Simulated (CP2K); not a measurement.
# SnHCl3O (SMILES [OH][Sn]([Cl])([Cl])[Cl]) at PM6

Aim: the energy change on altering one bond length of SnHCl3O at PM6, from 2 runs. 

Program for the calculation: CP2K 2026.2.

5 further runs of the same task are left out: 3 that didn't finish, 2 set aside as unsound or not needed. Runs told in other sessions of the task aren't counted.

## 1. The molecule

SnHCl3O: 6 atoms, total charge 0, spin state singlet. As SMILES, `[OH][Sn]([Cl])([Cl])[Cl]`. Geometry: relaxed at PBE0-D4/def2-TZVP.

Bond lengths: O1–Sn2 1.932 Å, Sn2–Cl3 2.281 Å, Sn2–Cl4 2.296 Å, Sn2–Cl5 2.296 Å, O1–H6 0.962 Å. Angles: O1–Sn2–Cl3 106.3°, O1–Sn2–Cl4 110.7°, O1–Sn2–Cl5 110.6°, Cl3–Sn2–Cl4 110.5°, Cl3–Sn2–Cl5 110.6°, Cl4–Sn2–Cl5 108.2°, Sn2–O1–H6 113.2°.

## 2. The energy at PM6

File qs.inp:

```
&GLOBAL
   PROJECT_NAME qs
   RUN_TYPE ENERGY
   PRINT_LEVEL MEDIUM
&END GLOBAL
&FORCE_EVAL
   METHOD QUICKSTEP
   &DFT
      &QS
         METHOD PM6
         EPS_DEFAULT 1.0E-10
         &SE
            &COULOMB
               CUTOFF [angstrom] 50
               RC_RANGE [angstrom] 0
            &END COULOMB
            &EXCHANGE
               CUTOFF [angstrom] 50
               RC_RANGE [angstrom] 0
            &END EXCHANGE
         &END SE
      &END QS
      &POISSON
         PERIODIC NONE
         POISSON_SOLVER ANALYTIC
      &END POISSON
      &SCF
         SCF_GUESS ATOMIC
         EPS_SCF 1.0E-06
         MAX_SCF 50
         &OT
            MINIMIZER DIIS
            PRECONDITIONER FULL_ALL
         &END OT
         &OUTER_SCF
            EPS_SCF 1.0E-06
            MAX_SCF 5
         &END OUTER_SCF
      &END SCF
      &PRINT
         &MOMENTS
            PERIODIC F
            REFERENCE COM
            MAX_MOMENT 1
         &END MOMENTS
         &MO_CUBES
            NLUMO 1
            NHOMO -1
            WRITE_CUBE F
         &END MO_CUBES
         &HIRSHFELD OFF
         &END HIRSHFELD
      &END PRINT
   &END DFT
   &SUBSYS
      &CELL
         ABC 11.3 11.1 10.9
         PERIODIC NONE
      &END CELL
      &COORD
         O      4.708150     6.029400     6.891550
         Sn     5.634350     5.350900     5.338050
         Cl     7.313650     4.022200     6.123250
         Cl     4.207050     4.140600     4.008450
         Cl     6.487450     7.077800     4.088750
         H      3.986350     6.626400     6.671550
      &END COORD
   &END SUBSYS
&END FORCE_EVAL
```

Started as:

```console
$ OMP_NUM_THREADS=1 cp2k.psmp -i qs.inp > qs.out 2>&1
```

Standard output:

```text
CP2K| version string:                                       CP2K version 2026.2
[...]
 GLOBAL| Method name                                                        CP2K
[...]
 GLOBAL| Run type                                                         ENERGY
[...]
                             - Atoms:                                          6
[...]
                             - Spherical basis functions:                     36
[...]
 Number of electrons:                                                         32
[...]
     1 OT DIIS     0.15E+00    0.0     0.21518577       -39.1811848996 -3.92E+01
[...]
     4 OT DIIS     0.15E+00    0.0     0.00000048       -42.1023563384 -5.47E-10
  *** SCF run converged in     4 steps ***
  Core-core repulsion energy [eV]:                           1786.09944523001172
  Core Hamiltonian energy [eV]:                             -1878.31111680200206
  Two-electron integral energy [eV]:                        -2106.90341603685147
  Electronic energy [eV]:                                   -2931.76282482042825
  Total energy [eV]:                                        -1145.66337959041630
  Atomic reference energy [eV]:                              1140.18606028475710
  Heat of formation [kcal/mol]:                              -126.30999384625009
[...]
 SE_DIPOLE| Moment [Debye]          1.28097829      -1.04705134       0.07665678
 SE_DIPOLE| Derivative [a.u.]       0.00000000       0.00000000       0.00000000
 *** WARNING in qs_scf_post_se.F:140 :: Printing of MO cube files not ***
 *** implemented for Semi-Empirical method.                           ***
 ENERGY| Total FORCE_EVAL ( QS ) energy [hartree]            -42.102356338425643
[...]
```

Wall time 0.69 s (1 thread of Arm Neoverse V1, shared host).

## 3. The distorted shape

File gas.inp:

```
&GLOBAL
 PROJECT gas
 RUN_TYPE ENERGY
 PRINT_LEVEL MEDIUM
&END GLOBAL

&FORCE_EVAL
 METHOD QUICKSTEP
 &DFT
  CHARGE 0
  MULTIPLICITY 1
  &QS
   METHOD PM6
   EPS_DEFAULT 1.0E-10
   &SE
    &COULOMB
     CUTOFF [angstrom] 50
     RC_RANGE [angstrom] 0
    &END COULOMB
    &EXCHANGE
     CUTOFF [angstrom] 50
     RC_RANGE [angstrom] 0
    &END EXCHANGE
   &END SE
  &END QS
  &POISSON
   PERIODIC NONE
   POISSON_SOLVER ANALYTIC
  &END POISSON
  &SCF
   SCF_GUESS ATOMIC
   EPS_SCF 1.0E-06
   MAX_SCF 50
   &OT ON
    MINIMIZER DIIS
    PRECONDITIONER FULL_ALL
   &END OT
   &OUTER_SCF
    EPS_SCF 1.0E-06
    MAX_SCF 5
   &END OUTER_SCF
  &END SCF
  &PRINT
   &MOMENTS
    PERIODIC F
    REFERENCE COM
    MAX_MOMENT 1
   &END MOMENTS
   &MO_CUBES
    NLUMO 1
    NHOMO -1
    WRITE_CUBE F
   &END MO_CUBES
   &HIRSHFELD OFF
   &END HIRSHFELD
  &END PRINT
 &END DFT
 &SUBSYS
  &CELL
   ABC [angstrom] 11.5 11.3 11.3
   PERIODIC NONE
  &END CELL
  &COORD
   O      4.911895     6.251745     7.290990
   Sn     5.838095     5.573245     5.737490
   Cl     7.517395     4.244545     6.522690
   Cl     3.982605     3.999855     4.009010
   Cl     6.691195     7.300145     4.488190
   H      4.190095     6.848745     7.070990
  &END COORD
 &END SUBSYS
&END FORCE_EVAL
```

Started as:

```console
$ OMP_NUM_THREADS=1 cp2k.psmp gas.inp > gas.out
```

Standard output:

```text
CP2K| version string:                                       CP2K version 2026.2
[...]
 GLOBAL| Method name                                                        CP2K
[...]
 GLOBAL| Run type                                                         ENERGY
[...]
                             - Atoms:                                          6
[...]
                             - Spherical basis functions:                     36
[...]
 Number of electrons:                                                         32
[...]
     1 OT DIIS     0.15E+00    0.0     0.21890153       -39.2987230876 -3.93E+01
[...]
     5 OT DIIS     0.15E+00    0.0     0.00000019       -42.0407200020 -1.54E-10
  *** SCF run converged in     5 steps ***
  Core-core repulsion energy [eV]:                           1688.34792295380635
  Core Hamiltonian energy [eV]:                             -1876.86756893563074
  Two-electron integral energy [eV]:                        -1910.93304719885418
  Electronic energy [eV]:                                   -2832.33409253505806
  Total energy [eV]:                                        -1143.98616958125149
  Atomic reference energy [eV]:                              1140.18606028475710
  Heat of formation [kcal/mol]:                               -87.63260914136345
[...]
 SE_DIPOLE| Moment [Debye]         -1.44853199      -3.29708058      -2.30769600
 SE_DIPOLE| Derivative [a.u.]       0.00000000       0.00000000       0.00000000
 *** WARNING in qs_scf_post_se.F:140 :: Printing of MO cube files not ***
 *** implemented for Semi-Empirical method.                           ***
 ENERGY| Total FORCE_EVAL ( QS ) energy [hartree]            -42.040720002030326
[...]
```

Wall time 0.69 s (1 thread of Arm Neoverse V1, shared host).

## 4. What came out

At PM6:

| quantity | value |
| --- | --- |
| first shape: total energy | -42.10236 Eh |
| first shape: dipole moment | 1.66 D |
| first shape: heat of formation | -126.3 kcal/mol |
| distorted shape: total energy | -42.04072 Eh |
| distorted shape: dipole moment | 4.28 D |
| distorted shape: heat of formation | -87.6 kcal/mol |
| energy change with the Sn2–Cl4 bond stretched from 2.296 to 2.984 Å | 1.677 eV |

In words: With the Sn2–Cl4 bond stretched from 2.296 to 2.984 Å the energy rises by 1.68 eV (39 kcal/mol). The first shape isn't relaxed at this level, so the change isn't measured from a minimum.
